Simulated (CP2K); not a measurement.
# A workflow on CH3Br (bromomethane)

We compute the excited states (PBE/def2-SVP), then the vertical excitations (PBE/def2-SVP), then the vertical excitations (PBE/def2-SVP) of CH3Br (bromomethane). 

Program for the calculation: CP2K 2026.2.

## 1. The molecule

The species is CH3Br (5 atoms), meant as a singlet with charge 0. As SMILES, `CBr`. The coordinates come from a PBE0-D4/def2-TZVP relaxation.

Bond lengths: C1–Br2 1.933 Å, C1–H3 1.086 Å, C1–H4 1.086 Å, C1–H5 1.086 Å. Angles: Br2–C1–H3 108.0°, Br2–C1–H4 108.0°, Br2–C1–H5 108.0°, H3–C1–H4 110.9°, H3–C1–H5 110.9°, H4–C1–H5 110.9°.

## 2. The vertical excitations at PBE/def2-SVP (dipole form LENGTH, lebedev grid 110, radial grid 75) (run 4)

The input, molecule.xyz:

```xyz
5

C     -0.106300     0.123600     0.088400
Br     1.001100    -1.164400    -0.833200
H      0.516500     0.973700     0.351300
H     -0.506300    -0.354100     0.978000
H     -0.905000     0.421200    -0.584500
```

The input, run.inp:

```
&GLOBAL
   PROJECT run
   RUN_TYPE ENERGY
   PRINT_LEVEL MEDIUM
&END GLOBAL

&FORCE_EVAL
   METHOD QS
   &DFT
      BASIS_SET_FILE_NAME ./def2_svp.basis
      POTENTIAL_FILE_NAME POTENTIAL
      &QS
         METHOD GAPW
         EPS_DEFAULT 1.0E-10
      &END QS
      &MGRID
         CUTOFF 280
         REL_CUTOFF 50
         NGRIDS 4
      &END MGRID
      &POISSON
         PERIODIC NONE
         POISSON_SOLVER WAVELET
      &END POISSON
      &SCF
         SCF_GUESS ATOMIC
         EPS_SCF 1.0E-06
         MAX_SCF 100
         &DIAGONALIZATION
            ALGORITHM STANDARD
         &END DIAGONALIZATION
         &MIXING
            METHOD BROYDEN_MIXING
            ALPHA 0.3
            NBUFFER 8
         &END MIXING
      &END SCF
      &XC
         &XC_FUNCTIONAL PBE
         &END XC_FUNCTIONAL
      &END XC
      &PRINT
         &MOMENTS
            PERIODIC F
            REFERENCE COM
            MAX_MOMENT 1
         &END MOMENTS
         &MO ON
            ENERGIES T
            OCCUPATION_NUMBERS T
            NDIGITS 6
            &EACH
               QS_SCF 0
            &END EACH
            ADD_LAST NUMERIC
         &END MO
         &HIRSHFELD OFF
         &END HIRSHFELD
      &END PRINT
   &END DFT
   &SUBSYS
      &CELL
         ABC 9.1 9.1 9.1
         PERIODIC NONE
      &END CELL
      &TOPOLOGY
         COORD_FILE_NAME molecule.xyz
         COORD_FILE_FORMAT XYZ
         &CENTER_COORDINATES
         &END CENTER_COORDINATES
      &END TOPOLOGY
      &KIND C
         BASIS_SET def2-SVP
         POTENTIAL ALL
         LEBEDEV_GRID 110
         RADIAL_GRID 75
      &END KIND
      &KIND Br
         BASIS_SET def2-SVP
         POTENTIAL ALL
         LEBEDEV_GRID 110
         RADIAL_GRID 75
      &END KIND
      &KIND H
         BASIS_SET def2-SVP
         POTENTIAL ALL
         LEBEDEV_GRID 110
         RADIAL_GRID 75
      &END KIND
   &END SUBSYS
   &PROPERTIES
      &TDDFPT
         NSTATES 4
         MAX_ITER 50
         CONVERGENCE [eV] 1.0E-04
         &DIPOLE_MOMENTS
            DIPOLE_FORM LENGTH
         &END DIPOLE_MOMENTS
      &END TDDFPT
   &END PROPERTIES
&END FORCE_EVAL
```

Command:

```
$ OMP_NUM_THREADS=2 cp2k.psmp -i run.inp -o run.out
```

Output:

```text
CP2K| version string:                                       CP2K version 2026.2
[...]
 GLOBAL| Method name                                                        CP2K
[...]
 GLOBAL| Run type                                                         ENERGY
[...]
 DFT| Spin restricted Kohn-Sham (RKS) calculation                            RKS
 DFT| Multiplicity                                                             1
[...]
 DFT| Charge                                                                   0
[...]
 FUNCTIONAL| PBE:
 QS| Method:                                                                GAPW
[...]
 QS| Density cutoff [a.u.]:                                                140.0
[...]
 QS| Relative density cutoff [a.u.]:                                        25.0
[...]
                             - Atoms:                                          5
[...]
                             - Spherical basis functions:                     61
[...]
 Number of electrons:                                                         44
[...]
     1 NoMix/Diag. 0.30E+00    2.6     0.46602945     -2613.3885241333 -2.61E+03
[...]
    40 Broy./Diag. 0.30E+00    2.2     0.00000100     -2613.2739291959  3.74E-06
  *** SCF run converged in    40 steps ***
[...]
  Overlap energy of the core charge distribution:               0.00000303582328
  Self energy of the core charge distribution:               -724.47640834166100
  Core Hamiltonian energy:                                  -2080.56926146643218
  Hartree energy:                                             154.33683094396659
  Exchange-correlation energy:                                -20.11720988153889
[...]
                     Mulliken Population Analysis
 #  Atom  Element  Kind  Atomic population                           Net charge
       1     C        1          6.102357                             -0.102357
       2     Br       2         35.150509                             -0.150509
       3     H        3          0.915739                              0.084261
       4     H        3          0.915656                              0.084344
       5     H        3          0.915739                              0.084261
 # Total charge                             44.000000                  0.000000
[...]
  Dipole moment [Debye]
    X= -0.9836139E+00 Y=  0.1144023E+01 Z=  0.8187020E+00  Total=      1.7165543
[...]
 TDDFPT|                               1        61        22        39        61
[...]
 TDDFPT|      1       6.20242  -2.8787E-02 -2.6948E-02  3.2941E-03   2.37921E-04
 TDDFPT|      2       6.20257   1.5128E-02 -1.1903E-02  3.4604E-02   2.38264E-04
 TDDFPT|      3       7.88321   3.1355E-03  4.2684E-03 -1.5221E-03   5.86511E-06
 TDDFPT|      4       7.88326   2.8846E-03 -2.9301E-04  4.4697E-03   5.48215E-06
[...]
 ENERGY| Total FORCE_EVAL ( QS ) energy [hartree]          -2613.273929195886012
[...]
```

Wall time 1.8 min (2 threads of Intel Xeon Platinum 8259CL at 2.50GHz (Skylake/Cascade Lake), shared host); peak memory 0.98 GiB.

The roots found:

```csv
excited state,energy (eV),strength
1,6.202,0.0002
2,6.203,0.0002
3,7.883,0.0000
4,7.883,0.0000
```

## 3. The excited states at PBE/def2-SVP (dipole form LENGTH, lebedev grid 302, radial grid 100) (run 5)

molecule.xyz is that of step 2.

The input, run.inp:

```
&FORCE_EVAL
    METHOD Quickstep
    &DFT
        BASIS_SET_FILE_NAME ./def2_svp.basis
        POTENTIAL_FILE_NAME POTENTIAL
        # Quickstep
        &QS
            METHOD GAPW
            EPS_DEFAULT 1.0E-10
        &END QS
        # plane-wave cutoff in Ry
        &MGRID
            CUTOFF 280
            REL_CUTOFF 50
            NGRIDS 4
        &END MGRID
        # isolated system
        &POISSON
            PERIODIC NONE
            POISSON_SOLVER WAVELET
        &END POISSON
        # SCF settings
        &SCF
            SCF_GUESS ATOMIC
            EPS_SCF 1.0E-06
            MAX_SCF 100
            &DIAGONALIZATION
                ALGORITHM STANDARD
            &END DIAGONALIZATION
            &MIXING
                METHOD BROYDEN_MIXING
                ALPHA 0.3
                NBUFFER 8
            &END MIXING
        &END SCF
        # functional
        &XC
            &XC_FUNCTIONAL PBE
            &END XC_FUNCTIONAL
        &END XC
        # extra output
        &PRINT
            &MOMENTS
                PERIODIC F
                REFERENCE COM
                MAX_MOMENT 1
            &END MOMENTS
            &MO ON
                ENERGIES T
                OCCUPATION_NUMBERS T
                NDIGITS 6
                &EACH
                    QS_SCF 0
                &END EACH
                ADD_LAST NUMERIC
            &END MO
            &HIRSHFELD OFF
            &END HIRSHFELD
        &END PRINT
    &END DFT
    # atoms, cell and kinds
    &SUBSYS
        &CELL
            ABC 9.1 9.1 9.1
            PERIODIC NONE
        &END CELL
        &TOPOLOGY
            COORD_FILE_NAME molecule.xyz
            COORD_FILE_FORMAT XYZ
            &CENTER_COORDINATES
            &END CENTER_COORDINATES
        &END TOPOLOGY
        &KIND C
            BASIS_SET def2-SVP
            POTENTIAL ALL
            LEBEDEV_GRID 302
            RADIAL_GRID 100
        &END KIND
        &KIND Br
            BASIS_SET def2-SVP
            POTENTIAL ALL
            LEBEDEV_GRID 302
            RADIAL_GRID 100
        &END KIND
        &KIND H
            BASIS_SET def2-SVP
            POTENTIAL ALL
            LEBEDEV_GRID 302
            RADIAL_GRID 100
        &END KIND
    &END SUBSYS
    &PROPERTIES
        &TDDFPT
            NSTATES 4
            MAX_ITER 50
            CONVERGENCE [eV] 1.0E-04
            &DIPOLE_MOMENTS
                DIPOLE_FORM LENGTH
            &END DIPOLE_MOMENTS
        &END TDDFPT
    &END PROPERTIES
&END FORCE_EVAL

&GLOBAL
    PROJECT_NAME run
    RUN_TYPE ENERGY
    PRINT_LEVEL MEDIUM
&END GLOBAL
```

Command:

```
$ OMP_NUM_THREADS=2 cp2k.psmp -i run.inp > run.out 2>&1
```

Output:

```text
CP2K| version string:                                       CP2K version 2026.2
[...]
 GLOBAL| Method name                                                        CP2K
[...]
 GLOBAL| Run type                                                         ENERGY
[...]
 DFT| Spin restricted Kohn-Sham (RKS) calculation                            RKS
 DFT| Multiplicity                                                             1
[...]
 DFT| Charge                                                                   0
[...]
 FUNCTIONAL| PBE:
 QS| Method:                                                                GAPW
[...]
 QS| Density cutoff [a.u.]:                                                140.0
[...]
 QS| Relative density cutoff [a.u.]:                                        25.0
[...]
                             - Atoms:                                          5
[...]
                             - Spherical basis functions:                     61
[...]
 Number of electrons:                                                         44
[...]
     1 NoMix/Diag. 0.30E+00    3.8     0.46602951     -2613.3885257244 -2.61E+03
[...]
    40 Broy./Diag. 0.30E+00    2.3     0.00000100     -2613.2739307460  3.74E-06
  *** SCF run converged in    40 steps ***
[...]
  Overlap energy of the core charge distribution:               0.00000303582328
  Self energy of the core charge distribution:               -724.47640834166100
  Core Hamiltonian energy:                                  -2080.56924374791924
  Hartree energy:                                             154.33685489163199
  Exchange-correlation energy:                                -20.11721060126264
[...]
                     Mulliken Population Analysis
 #  Atom  Element  Kind  Atomic population                           Net charge
       1     C        1          6.102357                             -0.102357
       2     Br       2         35.150509                             -0.150509
       3     H        3          0.915739                              0.084261
       4     H        3          0.915656                              0.084344
       5     H        3          0.915739                              0.084261
 # Total charge                             44.000000                  0.000000
[...]
  Dipole moment [Debye]
    X= -0.9836139E+00 Y=  0.1144023E+01 Z=  0.8187020E+00  Total=      1.7165543
[...]
 TDDFPT|                               1        61        22        39        61
[...]
 TDDFPT|      1       6.20242  -2.8787E-02 -2.6948E-02  3.2938E-03   2.37921E-04
 TDDFPT|      2       6.20257   1.5127E-02 -1.1904E-02  3.4604E-02   2.38264E-04
 TDDFPT|      3       7.88321   3.1357E-03  4.2684E-03 -1.5219E-03   5.86514E-06
 TDDFPT|      4       7.88326   2.8844E-03 -2.9329E-04  4.4698E-03   5.48214E-06
[...]
 ENERGY| Total FORCE_EVAL ( QS ) energy [hartree]          -2613.273930745986945
[...]
```

Run time: 2.4 min. Hardware: 2 threads of Intel Xeon Platinum 8259CL at 2.50GHz (Skylake/Cascade Lake), shared host; peak memory 0.98 GiB.

The roots found:

```csv
excited state,energy (eV),strength
1,6.202,0.0002
2,6.203,0.0002
3,7.883,0.0000
4,7.883,0.0000
```

## 4. The excited states at PBE/def2-SVP (dipole form LENGTH, lebedev grid 590, radial grid 150) (run 6)

molecule.xyz is that of step 3.

The input, job.inp:

```
&GLOBAL
  PROJECT job
  RUN_TYPE ENERGY
  PRINT_LEVEL MEDIUM
&END
&FORCE_EVAL
  METHOD QUICKSTEP
  &DFT
    BASIS_SET_FILE_NAME ./def2_svp.basis
    POTENTIAL_FILE_NAME POTENTIAL
    ! Quickstep
    &QS
      METHOD GAPW
      EPS_DEFAULT 1.0E-10
    &END
    &MGRID
      CUTOFF 280
      REL_CUTOFF 50
      NGRIDS 4
    &END
    ! cluster boundary conditions
    &POISSON
      PERIODIC NONE
      POISSON_SOLVER WAVELET
    &END
    ! self-consistent field
    &SCF
      SCF_GUESS ATOMIC
      EPS_SCF 1.0E-06
      MAX_SCF 100
      &DIAGONALIZATION
        ALGORITHM STANDARD
      &END
      &MIXING
        METHOD BROYDEN_MIXING
        ALPHA 0.3
        NBUFFER 8
      &END
    &END
    ! functional
    &XC
      &XC_FUNCTIONAL PBE
      &END
    &END
    &PRINT
      &MOMENTS
        PERIODIC F
        REFERENCE COM
        MAX_MOMENT 1
      &END
      &MO ON
        ENERGIES T
        OCCUPATION_NUMBERS T
        NDIGITS 6
        &EACH
          QS_SCF 0
        &END
        ADD_LAST NUMERIC
      &END
      &HIRSHFELD OFF
      &END
    &END
  &END
  ! atoms, cell and kinds
  &SUBSYS
    &CELL
      ABC 9.1 9.1 9.1
      PERIODIC NONE
    &END
    &TOPOLOGY
      COORD_FILE_NAME molecule.xyz
      COORD_FILE_FORMAT XYZ
      &CENTER_COORDINATES
      &END
    &END
    &KIND C
      BASIS_SET def2-SVP
      POTENTIAL ALL
      LEBEDEV_GRID 590
      RADIAL_GRID 150
    &END
    &KIND Br
      BASIS_SET def2-SVP
      POTENTIAL ALL
      LEBEDEV_GRID 590
      RADIAL_GRID 150
    &END
    &KIND H
      BASIS_SET def2-SVP
      POTENTIAL ALL
      LEBEDEV_GRID 590
      RADIAL_GRID 150
    &END
  &END
  &PROPERTIES
    ! excited states
    &TDDFPT
      NSTATES 4
      MAX_ITER 50
      CONVERGENCE [eV] 1.0E-04
      &DIPOLE_MOMENTS
        DIPOLE_FORM LENGTH
      &END
    &END
  &END
&END
```

Command:

```
$ OMP_NUM_THREADS=2 cp2k.psmp -i job.inp -o job.out
```

Output:

```text
CP2K| version string:                                       CP2K version 2026.2
[...]
 GLOBAL| Method name                                                        CP2K
[...]
 GLOBAL| Run type                                                         ENERGY
[...]
 DFT| Spin restricted Kohn-Sham (RKS) calculation                            RKS
 DFT| Multiplicity                                                             1
[...]
 DFT| Charge                                                                   0
[...]
 FUNCTIONAL| PBE:
 QS| Method:                                                                GAPW
[...]
 QS| Density cutoff [a.u.]:                                                140.0
[...]
 QS| Relative density cutoff [a.u.]:                                        25.0
[...]
                             - Atoms:                                          5
[...]
                             - Spherical basis functions:                     61
[...]
 Number of electrons:                                                         44
[...]
     1 NoMix/Diag. 0.30E+00    6.8     0.46602951     -2613.3885257376 -2.61E+03
[...]
    40 Broy./Diag. 0.30E+00    6.6     0.00000100     -2613.2739307602  3.74E-06
  *** SCF run converged in    40 steps ***
[...]
  Overlap energy of the core charge distribution:               0.00000303582328
  Self energy of the core charge distribution:               -724.47640834166100
  Core Hamiltonian energy:                                  -2080.56924404636766
  Hartree energy:                                             154.33685442396421
  Exchange-correlation energy:                                -20.11721061011198
[...]
                     Mulliken Population Analysis
 #  Atom  Element  Kind  Atomic population                           Net charge
       1     C        1          6.102357                             -0.102357
       2     Br       2         35.150509                             -0.150509
       3     H        3          0.915739                              0.084261
       4     H        3          0.915656                              0.084344
       5     H        3          0.915739                              0.084261
 # Total charge                             44.000000                 -0.000000
[...]
  Dipole moment [Debye]
    X= -0.9836139E+00 Y=  0.1144023E+01 Z=  0.8187020E+00  Total=      1.7165542
[...]
 TDDFPT|                               1        61        22        39        61
[...]
 TDDFPT|      1       6.20242  -2.8787E-02 -2.6948E-02  3.2938E-03   2.37921E-04
 TDDFPT|      2       6.20257   1.5127E-02 -1.1904E-02  3.4604E-02   2.38264E-04
 TDDFPT|      3       7.88321   3.1357E-03  4.2684E-03 -1.5219E-03   5.86514E-06
 TDDFPT|      4       7.88326   2.8844E-03 -2.9329E-04  4.4698E-03   5.48213E-06
[...]
 ENERGY| Total FORCE_EVAL ( QS ) energy [hartree]          -2613.273930760165058
[...]
```

Run time: 6.6 min. Hardware: 2 threads of Intel Xeon Platinum 8259CL at 2.50GHz (Skylake/Cascade Lake), shared host; peak memory 0.99 GiB.

The roots found:

```csv
excited state,energy (eV),strength
1,6.202,0.0002
2,6.203,0.0002
3,7.883,0.0000
4,7.883,0.0000
```

## 5. Results

| quantity | value |
| --- | --- |
| run 4, PBE/def2-SVP: total energy | -2613.27393 Eh |
| run 4, PBE/def2-SVP: dipole moment | 1.72 D |
| run 4, PBE/def2-SVP: HOMO energy | -6.39 eV |
| run 4, PBE/def2-SVP: lowest excitation energy | 6.20 eV |

What this shows: The basis has no diffuse functions, so Rydberg states are missing or pushed up, and the true lowest state may lie lower. Roots above 6.4 eV lie over the negative of the HOMO energy, where those of Rydberg kind are poorly described; valence roots are less touched. Mulliken charges (run 4, PBE/def2-SVP) run from -0.15 on Br2 to +0.08 on H4; they depend strongly on the basis.
